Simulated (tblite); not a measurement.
**doublet CH5N2Sb+ at 3 levels**

We compute a comparison of 3 runs (GFN1-xTB, IPEA1-xTB, GFN2-xTB) of doublet CH5N2Sb+. 

Program for the calculation: tblite 0.8.0.

19 further runs of the same task are left out: 19 set aside as unsound or not needed.

## (1) Starting point

The species is CH5N2Sb+ (9 atoms), meant as a doublet with charge +1. SMILES of the parent species: `C=[N][SbH][NH2]`. Geometry: a GFN2-xTB relaxation, a rough one for these elements and not checked as a minimum. That shape belongs to the parent species and isn't relaxed for this state.

Bond lengths: C1–N2 1.247 Å, N2–Sb3 2.054 Å, Sb3–N4 2.047 Å, C1–H5 1.087 Å, C1–H6 1.093 Å, Sb3–H7 1.700 Å, N4–H8 1.014 Å, N4–H9 1.012 Å. Angles: C1–N2–Sb3 121.4°, N2–Sb3–N4 94.7°, N2–C1–H5 118.8°, N2–C1–H6 124.8°, N2–Sb3–H7 87.6°, N4–Sb3–H7 90.3°, Sb3–N4–H8 111.1°, Sb3–N4–H9 110.4°, H5–C1–H6 116.4°, H8–N4–H9 106.0°.

## (2) Energy and forces at GFN1-xTB (run 1)

File script.py:

```python
import json
import numpy as np
from ase import Atoms
from ase.units import Bohr
from tblite.ase import TBLite
from ase.units import kJ, mol as mol_
from ase.units import Debye

atoms = Atoms(["C", "N", "Sb", "N", "H", "H", "H", "H", "H"], positions=Bohr * np.array([
    [-0.466252, 2.194142, -2.327632],
    [1.714605, 1.908812, -1.482471],
    [2.362252, -0.009165, 1.830256],
    [-1.121571, -1.689377, 1.912743],
    [-0.717075, 3.192484, -4.105751],
    [-2.183503, 1.492166, -1.420091],
    [3.503269, -2.428582, 0.051930],
    [-2.145992, -1.078410, 3.411541],
    [-0.945751, -3.582089, 2.129476],
]))
start = atoms.get_positions()

atoms.calc = TBLite(
    method="GFN1-xTB",
    charge=1,
    multiplicity=2,
    accuracy=0.1,
    spin_polarization=1.0,
    verbosity=0,
)
print(f"Energy: {atoms.get_potential_energy() / (kJ / mol_):.6f} kJ/mol")
print(f"Dipole: {np.linalg.norm(atoms.get_dipole_moment()) / Debye:.4f} D")
print("Charges:", np.round(atoms.get_charges(), 4))
print("Forces (eV/angstrom):")
for a, F in zip(atoms, atoms.get_forces()):
    print(f"{a.symbol:<2} {F[0]:11.6f} {F[1]:11.6f} {F[2]:11.6f}")
json.dump(dict(energy=atoms.get_potential_energy(), forces=atoms.get_forces().tolist(), dipole=atoms.get_dipole_moment().tolist(), charges=atoms.get_charges().tolist(),
               symbols=atoms.get_chemical_symbols(), start=start.tolist(), final=atoms.positions.tolist()), open("results.json", "w"))
```

The run is started by

```
python script.py
```

The log of the run:

```text
Energy: -34603.869503 kJ/mol
Dipole: 3.0888 D
Charges: [ 0.2011 -0.1471  0.5584 -0.4263  0.143   0.1175  0.0449  0.2516  0.257 ]
Forces (eV/angstrom):
C     0.482754    0.046306    0.058440
N    -1.045039    0.528252   -0.830639
Sb    0.209083   -0.980657    0.531300
N     0.584296   -0.090873    0.718243
H    -0.054330    0.029789   -0.153738
H     0.091877    0.271961   -0.193386
H     0.066717    0.184169    0.257621
H    -0.177185    0.045276   -0.233908
H    -0.158173   -0.034223   -0.153932
```

Run time: 0.46 s. Hardware: 1 thread of Intel Xeon at 2.50GHz (Skylake/Cascade Lake), shared host.

## (3) Energy and gradient at IPEA1-xTB (run 2)

File script.py:

```python
# IPEA1-xTB energy and gradient with ASE
import json
import numpy as np
from ase import Atoms
from ase.units import Bohr
from tblite.ase import TBLite
from ase.units import kcal, mol as mol_
from ase.units import Debye

molecule = Atoms(["C", "N", "Sb", "N", "H", "H", "H", "H", "H"], positions=Bohr * np.array([
    [-0.466252, 2.194142, -2.327632],
    [1.714605, 1.908812, -1.482471],
    [2.362252, -0.009165, 1.830256],
    [-1.121571, -1.689377, 1.912743],
    [-0.717075, 3.192484, -4.105751],
    [-2.183503, 1.492166, -1.420091],
    [3.503269, -2.428582, 0.051930],
    [-2.145992, -1.078410, 3.411541],
    [-0.945751, -3.582089, 2.129476],
]))
start = molecule.get_positions()

molecule.calc = TBLite(
    method="IPEA1-xTB",
    charge=1,
    multiplicity=2,
    accuracy=0.1,
    spin_polarization=1.0,
)
print(f"Potential energy: {molecule.get_potential_energy() / (kcal / mol_):.6f} kcal/mol")
print(f"Dipole: {np.linalg.norm(molecule.get_dipole_moment()) / Debye:.4f} D")
print("Charges:", np.round(molecule.get_charges(), 4))
print("Forces (eV/angstrom):")
for a, F in zip(molecule, molecule.get_forces()):
    print(f"{a.symbol:<2} {F[0]:11.6f} {F[1]:11.6f} {F[2]:11.6f}")
json.dump(dict(energy=molecule.get_potential_energy(), forces=molecule.get_forces().tolist(), dipole=molecule.get_dipole_moment().tolist(), charges=molecule.get_charges().tolist(),
               symbols=molecule.get_chemical_symbols(), start=start.tolist(), final=molecule.positions.tolist()), open("results.json", "w"))
```

The run is started by

```
python script.py
```

The log of the run:

```text
------------------------------------------------------------
  cycle        total energy    energy error   density error
------------------------------------------------------------
      1     -13.82302097028  -1.4003139E+01   5.0005326E-01
      2     -13.73660791474   8.6413056E-02   3.7037859E-01
      3     -14.64946124103  -9.1285333E-01   1.8442010E-01
      4     -14.72477100590  -7.5309765E-02   1.1096638E-01
      5     -14.75805104629  -3.3280040E-02   8.1281277E-02
      6     -14.78309962770  -2.5048581E-02   2.9864708E-02
      7     -14.78614488783  -3.0452601E-03   2.6688054E-02
      8     -14.78809584987  -1.9509620E-03   1.3271029E-02
      9     -14.78870767397  -6.1182410E-04   2.1845234E-03
     10     -14.78871230739  -4.6334240E-06   1.5383039E-03
     11     -14.78872107840  -8.7710085E-06   6.7464380E-04
     12     -14.78872297346  -1.8950636E-06   8.5485017E-05
     13     -14.78872297406  -6.0102145E-10   6.8624801E-05
     14     -14.78872299229  -1.8230701E-08   2.0713209E-05
     15     -14.78872299485  -2.5575932E-09   5.1479205E-06
     16     -14.78872299495  -9.5566222E-11   1.2219930E-06
------------------------------------------------------------

 total:                                   0.028 sec
Potential energy: -9280.063786 kcal/mol
Dipole: 1.8316 D
Charges: [ 0.1093 -0.1371  0.5457 -0.2911  0.1617  0.141   0.0676  0.2001  0.2029]
Forces (eV/angstrom):
C     1.649935   -0.294684    0.710497
N    -2.368250    0.835492   -1.240937
Sb    0.649687   -1.662078   -0.303035
N     0.391431   -0.176301    0.895546
H    -0.149336   -0.168681    0.034304
H     0.370297    0.570710   -0.421900
H    -0.192075    0.877267    0.861639
H    -0.200032    0.032164   -0.364268
H    -0.151658   -0.013889   -0.171846
```

It took 0.45 s on 1 thread of Intel Xeon at 2.50GHz (Skylake/Cascade Lake), shared host.

## (4) Energy and forces at GFN2-xTB (run 3)

File molecule.xyz:

```xyz
9

C     -0.246730     1.161090    -1.231730
N      0.907330     1.010100    -0.784490
Sb     1.250050    -0.004850     0.968530
N     -0.593510    -0.893980     1.012180
H     -0.379460     1.689390    -2.172670
H     -1.155460     0.789620    -0.751480
H      1.853850    -1.285150     0.027480
H     -1.135610    -0.570670     1.805310
H     -0.500470    -1.895560     1.126870
```

File xtb_job.py:

```python
# GFN2-xTB energy and gradient
import json
import numpy as np
from tblite.interface import Calculator
from tblite.interface import symbols_to_numbers

symbols = list(map(str, np.loadtxt("molecule.xyz", skiprows=2, usecols=0, dtype=str, ndmin=1)))
numbers = np.array(symbols_to_numbers(symbols))
positions = np.loadtxt("molecule.xyz", skiprows=2, usecols=(1, 2, 3), ndmin=2) / 0.5291772

calculator = Calculator("GFN2-xTB", numbers, positions, charge=1, uhf=1)
calculator.set("verbosity", 0)
calculator.set("accuracy", 0.1)
sp = calculator.singlepoint()

print(f"total energy: {sp.get('energy') * 2625.4996:.8f} kJ/mol")
eps = np.atleast_2d(sp.get("orbital-energies")) * 27.211386
occ = np.atleast_2d(sp.get("orbital-occupations"))
filled = occ.sum(axis=0) if eps.shape[0] == 1 else occ[0]
homo = np.nonzero(filled > 0.5)[0].max()
print(f"HOMO {eps[0, homo]:.4f} eV")
if homo + 1 < eps.shape[1]:
    print(f"LUMO {eps[0, homo + 1]:.4f} eV, gap {eps[0, homo + 1] - eps[0, homo]:.4f} eV")
mu = sp.get("dipole") * 2.541746
print(f"dipole: {np.linalg.norm(mu):.4f} D, components " + " ".join(f"{c:.4f}" for c in mu))
q = sp.get("charges")
g = sp.get("gradient")
print("atom     charge      dE/dx        dE/dy        dE/dz   (Eh/bohr)")
for i, s in enumerate(symbols):
    print(f"{s:<2}{i + 1:<3} {q[i]:9.4f} {g[i, 0]:12.7f} {g[i, 1]:12.7f} {g[i, 2]:12.7f}")
print(f"gradient norm {np.linalg.norm(g):.6f} Eh/bohr")
out = {k: np.asarray(sp.get(k)).tolist() for k in ("energy", "gradient", "charges", "dipole", "orbital-energies", "orbital-occupations")}
out.update(symbols=symbols, positions=(positions * 0.529177210903).tolist())
json.dump(out, open("results.json", "w"))
```

The run is started by

```
python xtb_job.py
```

The log of the run:

```text
total energy: -32090.29899615 kJ/mol
HOMO -16.1925 eV
LUMO -12.8271 eV, gap 3.3654 eV
dipole: 2.9268 D, components 1.2719 0.2010 2.6283
atom     charge      dE/dx        dE/dy        dE/dz   (Eh/bohr)
C 1      0.0452   -0.0188790    0.0004418   -0.0044353
N 2     -0.1049    0.0288355   -0.0104486    0.0127583
Sb3      0.5156    0.0015255    0.0174394   -0.0047717
N 4     -0.3572   -0.0167341   -0.0041635   -0.0086090
H 5      0.1902   -0.0003028    0.0013789    0.0038593
H 6      0.1653   -0.0000109   -0.0060983    0.0016532
H 7      0.0927   -0.0031236   -0.0015046   -0.0032659
H 8      0.2229    0.0065363   -0.0014247    0.0015751
H 9      0.2302    0.0021531    0.0043796    0.0012359
gradient norm 0.048296 Eh/bohr
```

Wall time 0.42 s (1 thread of Intel Xeon at 2.50GHz (Skylake/Cascade Lake), shared host).

## (5) Overview of the runs

```csv
run,level,spin polarization,energy (Eh),largest force (eV/Å),wall time
1,GFN1-xTB,1,-13.179918,1.436,0.46 s
2,IPEA1-xTB,1,-14.788723,2.801,0.45 s
3,GFN2-xTB,–,-12.222550,1.708,0.42 s
```

## (6) Outcome

| quantity | value |
| --- | --- |
| run 3: total energy | -12.22255 Eh |
| run 3: HOMO energy (as the program lists it) | -16.19 eV |
| run 3: LUMO energy (as the program lists it) | -12.83 eV |
| run 3: largest force on an atom | 1.708 eV/Å |

In words: Force-field and semi-empirical energies have zeros of their own, so their totals don't compare. All runs together took 1.3 s, the longest 0.46 s.
